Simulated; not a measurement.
# NaBr (singlet): inputs that go wrong at distance Br1–Na2 = 3.530 Å

3 inputs are run for NaBr (singlet) as typed; the log has to tell whether the result can be used and what must change.

Computed with an electronic-structure code, Gaussian basis. Level: the settings change from run to run.

54 further runs of the same task are left out: 33 for a known fault of the program, 19 that didn't finish, 2 set aside as unsound or not needed. Runs told in other sessions of the task aren't counted.

### Step 1. The geometry

The geometry derives from a PBE0/def2-TZVP stationary point (not a proven minimum). One bond is set to the value named and the two fragments are kept rigid. No spin-orbit coupling is included. The filled d shell of Br may be among the frozen orbitals whatever the setting's name suggests.

2 atoms, charge 0, spin multiplicity 1.

Atoms are counted from 1 here; the program's logs count them from 0.

No contacts short enough for the rule that draws bonds.

### Step 2. Input 1

in.yaml reads:

```yaml
crystal:
  periodic: [false, false, false]
  atoms:
    - {symbol: Br, position_ang: [0.000000, 0.000000, 0.000000]}
    - {symbol: Na, position_ang: [0.000000, 0.000000, 3.530000]}
basis:
  gaussian: {orbitals: def2-mTZVP, fitting: {mean_field: def2-universal-jkfit}}
hamiltonian: {xc: pbe}
correlation: {active_space: {window: {electrons: 2, orbitals: 2}}}
```

Launch:

```bash
$ dft run in.yaml --threads 1 --pin off --events-out ev --progress --plain --max-ram 2393MiB
```

Standard output:

```text
Error: invalid value for `correlation.active_space`: it starts from restricted Hartree–Fock orbitals; set hamiltonian.xc: hf without magnetization.spin_polarized
```

Run time: 0.03 s. Hardware: 1 thread of INTEL XEON PLATINUM 8581C at 2.10GHz, shared host.

What is wrong: The run was refused. An active space is asked on a functional's orbitals. Cure: start from Hartree-Fock.

### Step 3. Input 2

in.yaml reads:

```yaml
crystal:
  periodic: [false, false, false]
  atoms:
    - {symbol: Br, position_ang: [0.000000, 0.000000, 0.000000]}
    - {symbol: Na, position_ang: [0.000000, 0.000000, 3.530000]}
basis:
  gaussian: {orbitals: cc-pVDZ}
correlation: {active_space: {window: {electrons: 2, orbitals: 2}, states: [{multiplicity: 1, weights: [0]}]}}
```

The command is unchanged.

Standard output:

```text
Error: set 0 asks for 1 states and needs as many positive weights; it has [0.0]
```

It took 0.03 s on 1 thread of INTEL XEON PLATINUM 8581C at 2.10GHz, shared host.

**Diagnosis.** The run was refused. The list of states asked for (weights, spin or count) can't be met. Cure: mend what the message names.

### Step 4. Input 3

in.yaml reads:

```yaml
crystal:
  periodic: [false, false, false]
  atoms:
    - {symbol: Br, position_ang: [0.000000, 0.000000, 0.000000]}
    - {symbol: Na, position_ang: [0.000000, 0.000000, 3.530000]}
basis:
  gaussian: {orbitals: STO-3G}
correlation: {method: sc_nevpt2, electrons: valence, active_space: {window: {electrons: 2, orbitals: 2}}}
magnetization: {spin_polarized: true, initial_magnetization: 0}
```

Launched as before.

Standard output:

```text
Error: invalid value for `correlation.active_space`: it starts from restricted Hartree–Fock orbitals; set hamiltonian.xc: hf without magnetization.spin_polarized
```

Run time: 0.03 s. Hardware: 1 thread of INTEL XEON PLATINUM 8581C at 2.10GHz, shared host.

What is wrong: The run was refused. An active space is asked on unrestricted orbitals. Fix: drop spin_polarized: true.

### Step 5. How the runs ended

| input | level | ended | cause | time |
| --- | --- | --- | --- | --- |
| 1 | CASSCF(2,2)/def2-mTZVP | refused | an active space is asked on a functional's orbitals | 0.03 s |
| 2 | CASSCF(2,2)/cc-pVDZ | refused | the list of states asked for (weights, spin or count) can't be met | 0.03 s |
| 3 | NEVPT2(2,2)/STO-3G | refused | an active space is asked on unrestricted orbitals | 0.03 s |

3 refused.

Hardware for the timed runs behind this: one thread of Intel Xeon Platinum 8581C. The machines were shared with other jobs. The program was a development build.
